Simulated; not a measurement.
**LiHg (CsCl type): how the settings move a single-point run**

Question: which choices in the input matter for LiHg (CsCl type)?

Method: reference: DFT, PBE, all-electron LAPW, scalar-relativistic.

## (1) The starting structure

Symmetry: Pm-3m, No. 221, cubic system. Conventional cell: a = 2.650 Å, b = 2.650 Å, c = 2.650 Å, α = 90.00°, β = 90.00°, γ = 90.00°. Li (site symmetry m-3m) is surrounded by 8 Hg at 2.29 Å. Around Hg (site symmetry m-3m) lie 8 Li at 2.29 Å.

Structure file:

```cif
data_structure
_symmetry_space_group_name_H-M 'P 1'
_symmetry_Int_Tables_number 1
_cell_length_a 2.6499
_cell_length_b 2.6499
_cell_length_c 2.6499
_cell_angle_alpha 90.000
_cell_angle_beta 90.000
_cell_angle_gamma 90.000
_cell_volume 18.61
loop_
_atom_site_label
_atom_site_type_symbol
_atom_site_fract_x
_atom_site_fract_y
_atom_site_fract_z
_atom_site_occupancy
Li1 Li 0.00000 0.00000 0.00000 1
Hg1 Hg 0.50000 0.50000 0.50000 1
```

## (2) Baseline

Input file input.yaml:

```yaml
crystal:
  lattice:
    - [2.6499475187, 0.0, 0.0]
    - [0.0, 2.6499475187, 0.0]
    - [0.0, 0.0, 2.6499475187]
  atoms:
    - { symbol: Li, position: [0.0, 0.0, 0.0] }
    - { symbol: Hg, position: [0.5, 0.5, 0.5] }
kpoints:
  mp_grid: { grid: [12, 12, 12] }
  band_path:
    path:
      - [0.0, 0.0, 0.0]
      - [0.0, 0.5, 0.0]
      - [0.5, 0.5, 0.0]
      - [0.0, 0.0, 0.0]
      - [0.5, 0.5, 0.5]
      - [0.0, 0.5, 0.0]
      - [0.5, 0.5, 0.5]
      - [0.5, 0.5, 0.0]
    npoints: 8
scf:
  occupations: { method: fermi_dirac, width: 0.05 }
hamiltonian:
  xc: pbe
  pseudopotentials: { kind: all_electron, lapw: { basis_error: 0.0005 } }
output:
  forces: true
  stress: true
  eigenvalues: true
  populations: true
```

The run is started by

```sh
> dft run input.yaml --threads 1 --pin off --max-ram 2048MiB --backend cpu --events-out ev --progress --plain --runs-dir out
```

From the output:

```text
[...]
Basis set: ecut = 324.73538733005546 eV, 251 PW (Γ), exchange–correlation at level 2
[...]
k-points: 84 of 1728
[...]
SCF iter   1: F=—  HF=-534032.025203 eV  |F-HF|=—  |Δ(HF+E_count)|=         —  Δρ=4.12e-2  dr2=3.18e-1  ethr=6.76e-4  ⟨swp⟩=2.7  Hψ=15626  notcnv=0
preconditioner: auto → none  [metal: Δε(μ)=0.052 eV  Ē_g=18.831 eV  σ=0.050 eV  W_gap=0.25  n_scr=6 (ndim 8)  ℏωp=31.0 eV  f_vac=0.000  D(μ)=0.40/eV (n_scr^D=0)  sad-step TF]
SCF iter   2: F=—  HF=-534031.502781 eV  |F-HF|=—  |Δ(HF+E_count)|=   5.22e-1  Δρ=1.46e-2  dr2=4.94e-2  ethr=6.76e-4  ⟨swp⟩=3.0  Hψ=7547  notcnv=0
[...]
SCF iter   5: F=—  HF=-534031.463331 eV  |F-HF|=—  |Δ(HF+E_count)|=   5.84e-4  Δρ=2.96e-4  dr2=1.10e-5  ethr=1.60e-6  ⟨swp⟩=2.0  Hψ=6849  notcnv=0
SCF iter   6: F=-534031.463329 eV  HF=-534031.463329 eV  |F-HF|=2.33e-8  |Δ(HF+E_count)|=   2.11e-6  Δρ=2.64e-5  dr2=6.50e-8  ethr=2.34e-8  ⟨swp⟩=2.6  Hψ=6910  notcnv=0
[...]
SCF converged after 6 iterations
Free energy (F): -534031.463329 eV
[...]
E sigma→0 (E₀):  -534031.461871 eV
[...]
Fermi energy:    29.041130 eV
[...]
  P = ⅓ Tr σ = 134.3894 GPa (1343.894 kbar)
[...]
```

It took 22 s on 1 thread of Arm Neoverse V1, shared host; peak memory 0.43 GiB.

## (3) Changing settings: xc rpbe

Edit input.yaml of step 2 so:

```diff
@@ -24,3 +24,3 @@
 hamiltonian:
-  xc: pbe
+  xc: rpbe
   pseudopotentials: { kind: all_electron, lapw: { basis_error: 0.0005 } }
```

The run is started by

```sh
> dft run input.yaml --threads 1 --pin off --max-ram 2048MiB --backend cpu --events-out ev --progress --plain --runs-dir out
```

Log, shortened:

```text
Li: projections on atomic orbitals take those of the free atom 1s2 2s1, of charge +0.00 (hamiltonian.pseudopotentials.projection_atoms)
Hg: projections on atomic orbitals take those of the free atom 1s2 2s2 2p6 3s2 3p6 3d10 4s2 4p6 4d10 4f14 5s2 5p6 5d10 6s2, of charge +0.00 (hamiltonian.pseudopotentials.projection_atoms)
LAPW: plane waves up to 9.235 Å⁻¹, error target 5.0e-4 eV per atom; small_component_spin mean_spin; Li in spheres of 0.970 Å, 3 of its electrons in bands, Dirac shells []; Hg in spheres of 1.325 Å, 44 of its electrons in bands, Dirac shells []
[...]
Pseudopotentials: kind: all_electron
Pseudopotential: Li, LAPW, valence charge 3, Koelling and Harmon's equation, gaussian nucleus
Pseudopotential: Hg, LAPW, valence charge 44, Koelling and Harmon's equation, gaussian nucleus
Functional definition: RPBE
[...]
Crystal: 2 atoms, lattice volume = 18.609 Å³
Basis set: ecut = 324.95687445252815 eV, 251 PW (Γ), exchange–correlation at level 2
Bands: 29, of which v1, the nominal top of the filled ones, is band 24 counted from 1 (23 counted from 0)
Symmetry: 48 space group operations
Space group: Pm-3m (ITA 221), of the structure as read, at distance tolerance 2.6e-5 Å
k-points: 84 of 1728
[...]
SCF iter   1: F=—  HF=-534046.906893 eV  |F-HF|=—  |Δ(HF+E_count)|=         —  Δρ=4.12e-2  dr2=3.14e-1  ethr=6.69e-4  ⟨swp⟩=2.7  Hψ=15630  notcnv=0
[...]
the basis was enlarged: its passes take 116.5 KiB over the memory plan, 1 of 1 planned eigensolver slots
[...]
SCF iter   7: F=-534046.362276 eV  HF=-534046.362276 eV  |F-HF|=1.40e-9  |Δ(HF+E_count)|=   7.19e-8  Δρ=2.74e-6  dr2=8.97e-10  ethr=3.10e-10  ⟨swp⟩=2.7  Hψ=7002  notcnv=0
[...]
NSCF: frozen V_eff on 57 k-points
SCF converged after 7 iterations
Free energy (F): -534046.362276 eV
[...]
E sigma→0 (E₀):  -534046.360849 eV
Entropy (-TS):   -0.002853 eV (-1.426 meV/atom)
Fermi energy:    29.157144 eV
[...]
--- Forces (eV/Å), atoms counted from 1 ---
  atom   1  Li    -0.00000000     0.00000000     0.00000000
  atom   2  Hg     0.00000000     0.00000000    -0.00000000
[...]
--- Stress (GPa, compression-positive) ---
      139.951617       0.000000       0.000000
        0.000000     139.951617       0.000000
        0.000000       0.000000     139.951617
  P = ⅓ Tr σ = 139.9516 GPa (1399.516 kbar)
--- Band table (eV; the first three rows and the last of 84) ---
[...]
--- Löwdin populations: 2 sites ---
  site symbol       q [e]
     0     Li      3.0794
     1     Hg     79.3252
  spilling = 0.007174 (of n_electrons = 83.000000)
```

Wall time 23 s (1 thread of Arm Neoverse V1, shared host); peak memory 0.43 GiB.

After a change of functional the difference of the totals has no physical meaning; the pressure goes from 134.4 to 140.0 GPa. At this fixed cell a higher pressure means that this functional prefers a larger volume than the reference.

## (4) Side by side

| run | ending | energy change | pressure (GPa) | gap (eV) | force (eV/Å) | cycles | time |
| --- | --- | --- | --- | --- | --- | --- | --- |
| reference | converged | - | 134.4 | 0.00 | 0.00 | 6 | 22 s |
| 1: xc rpbe | converged | not comparable | 140.0 | 0.00 | 0.00 | 7 | 23 s |

Residual by cycle in the longest SCF loop of each run; runs are numbered as in the table. The quantity is the density residual dr2, in eV.

| cycle | reference | run 1 |
| --- | --- | --- |
| 1 | 0.318 | 0.314 |
| 2 | 0.0494 | 0.0508 |
| 3 | 0.0114 | 0.0117 |
| 4 | 7.5e-4 | 9.9e-4 |
| 5 | 1.1e-5 | 2.0e-5 |
| 6 | 6.5e-8 | 1.5e-7 |
| 7 | - | 9.0e-10 |

After a change of functional the difference of the totals has no physical meaning; the pressure goes from 134.4 to 140.0 GPa. At this fixed cell a higher pressure means that this functional prefers a larger volume than the reference. The structure is not at rest: the sound run finds 134 GPa, so these are no properties of the relaxed crystal. 
